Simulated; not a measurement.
# BH6PSSi: atomisation energy, by script

A script is to give an atomisation energy; the system is BH6PSSi. SMILES: [SiH3]SBP.

Computed with the Python package of the program. Level of theory: MP2/pcseg-2.

## (1) Starting point

Bond lengths: Si1–S2 2.148 Å, S2–B3 1.883 Å, B3–P4 1.931 Å, Si1–H5 1.471 Å, Si1–H6 1.471 Å, Si1–H7 1.470 Å, B3–H8 1.181 Å, P4–H9 1.453 Å, P4–H10 1.453 Å. Angles: Si1–S2–B3 92.4°, S2–Si1–H5 109.6°, S2–Si1–H6 109.6°, S2–Si1–H7 109.4°, H5–Si1–H6 109.5°, H5–Si1–H7 109.3°, H6–Si1–H7 109.4°, S2–B3–P4 120.4°, S2–B3–H8 119.8°, P4–B3–H8 119.8°, B3–P4–H9 94.5°, B3–P4–H10 93.5°, H9–P4–H10 94.7°.

No structure file is read: the coordinates are typed or built in the script.

## (2) Script

tae.py

```python
'''Atomisation energy of BH6PSSi at the given geometry.'''

from collections import Counter

import dft as az


def single_point(molecule, charge=0, unpaired=0):
    calc = (
        molecule.calculation()
        .basis(gaussian='pcseg-2')
        .correlation('mp2')
    )
    if charge:
        calc = calc.charge(charge)
    if unpaired:
        calc = calc.spin('collinear', total=unpaired)
    return calc.run(threads=1, pin='off').report['free_energy_ev']


def main() -> None:
    geometry = (
        az.Crystal.molecule()
        .atom('Si', [-1.6119, 0.3888, 0.1565])
        .atom('S', [-0.3005, 0.8174, -1.4895])
        .atom('B', [0.9016, -0.5428, -0.9884])
        .atom('P', [2.369, -0.1588, 0.2059])
        .atom('H', [-0.8887, 0.5716, 1.4242])
        .atom('H', [-2.0905, -0.9984, 0.0589])
        .atom('H', [-2.7613, 1.3049, 0.1155])
        .atom('H', [0.7604, -1.6362, -1.4119])
        .atom('H', [1.85, 1.1355, 0.6134])
        .atom('H', [1.7719, -0.8819, 1.3153])
    )

    # Hund ground states
    unpaired = {'Si': 2, 'S': 2, 'B': 1, 'P': 3, 'H': 1}
    counts = Counter(site.symbol for site in geometry.cartesian_sites)
    atom_energy = {s: single_point(az.Crystal.molecule().atom(s, (0, 0, 0)), 0, unpaired[s]) for s in counts}
    whole = single_point(geometry, 0, 0)
    for s, e in atom_energy.items():
        print(f'{s:2s} x{counts[s]}  {e:14.5f} eV')
    print(f'BH6PSSi: {whole:.5f} eV')
    split = sum(counts[s] * e for s, e in atom_energy.items()) - whole
    print(f'atomisation energy (no zero-point term): {split:.3f} eV, {split / sum(counts.values()):.3f} eV an atom')


if __name__ == '__main__':
    main()
```

## (3) What the engine is handed

The package turns the script's settings into the engine's input (first run):

```yaml
crystal:
  periodic: [false, false, false]
  atoms:
    - { symbol: Si, position_ang: [0.0, 0.0, 0.0] }
basis:
  gaussian:
    orbitals: pcseg-2
magnetization:
  spin_polarized: true
  initial_magnetization: 2.0
correlation:
  method: mp2
```

## (4) Running it

The run is started by

```console
python tae.py
```

The log of the run:

```text
Si x1     -7861.30528 eV
S  x1    -10819.50903 eV
B  x1      -668.61027 eV
P  x1     -9273.21724 eV
H  x6       -13.60238 eV
BH6PSSi: -28734.47132 eV
atomisation energy (no zero-point term): 30.215 eV, 3.022 eV an atom
```

Run time: 8.8 s. Hardware: 1 thread of Arm Neoverse V1, shared host; peak memory 0.48 GiB.

## (5) Inputs of later runs

The engine's inputs for some of the other runs:

Run 2, against run 1:

```diff
@@ -4 +4 @@
-    - { symbol: Si, position_ang: [0.0, 0.0, 0.0] }
+    - { symbol: S, position_ang: [0.0, 0.0, 0.0] }
```

Run 4, against run 1:

```diff
@@ -4 +4 @@
-    - { symbol: Si, position_ang: [0.0, 0.0, 0.0] }
+    - { symbol: P, position_ang: [0.0, 0.0, 0.0] }
@@ -10 +10 @@
-  initial_magnetization: 2.0
+  initial_magnetization: 3.0
```

Run 6, against run 1:

```diff
@@ -4 +4,10 @@
-    - { symbol: Si, position_ang: [0.0, 0.0, 0.0] }
+    - { symbol: Si, position_ang: [-1.6119, 0.3888, 0.1565] }
+    - { symbol: S, position_ang: [-0.3005, 0.8174, -1.4895] }
+    - { symbol: B, position_ang: [0.9016, -0.5428, -0.9884] }
+    - { symbol: P, position_ang: [2.369, -0.1588, 0.2059] }
+    - { symbol: H, position_ang: [-0.8887, 0.5716, 1.4242] }
+    - { symbol: H, position_ang: [-2.0905, -0.9984, 0.0589] }
+    - { symbol: H, position_ang: [-2.7613, 1.3049, 0.1155] }
+    - { symbol: H, position_ang: [0.7604, -1.6362, -1.4119] }
+    - { symbol: H, position_ang: [1.85, 1.1355, 0.6134] }
+    - { symbol: H, position_ang: [1.7719, -0.8819, 1.3153] }
@@ -8,3 +16,0 @@
-magnetization:
-  spin_polarized: true
-  initial_magnetization: 2.0
```

## (6) The runs side by side

From the records of these 6 runs:

| run | system | unpaired or total moment | energy (eV) | <S²> | iterations in all | CPU time (s) |
| --- | --- | --- | --- | --- | --- | --- |
| 1 | Si | 2 | -7861.3053 | 2.01 | 29 | 0.13 |
| 2 | S | 2 | -10819.5090 | 2.01 | 35 | 0.14 |
| 3 | B | 1 | -668.6103 | 0.76 | 71 | 0.12 |
| 4 | P | 3 | -9273.2172 | 3.75 | 11 | 0.08 |
| 5 | H | 1 | -13.6024 | 0.75 | 10 | 0.02 |
| 6 | BH6PSSi | not set | -28734.4713 | 0.00 | 16 | 7.9 |

Totals carry meaning only in balanced differences at one level of theory.

## (7) What came out

| quantity | value |
| --- | --- |
| atomisation energy, no zero point | 30.215 eV |
| runs compared | 6 |

Zero-point motion and spin-orbit terms of the atoms are left out, and both would lower it. 30.215 eV from the electronic energies, without the zero-point term. The geometry is a force-field or estimated start, not a minimum of this method, and the basis set is short of its limit. All parts are taken at fixed geometry, without zero-point energy.
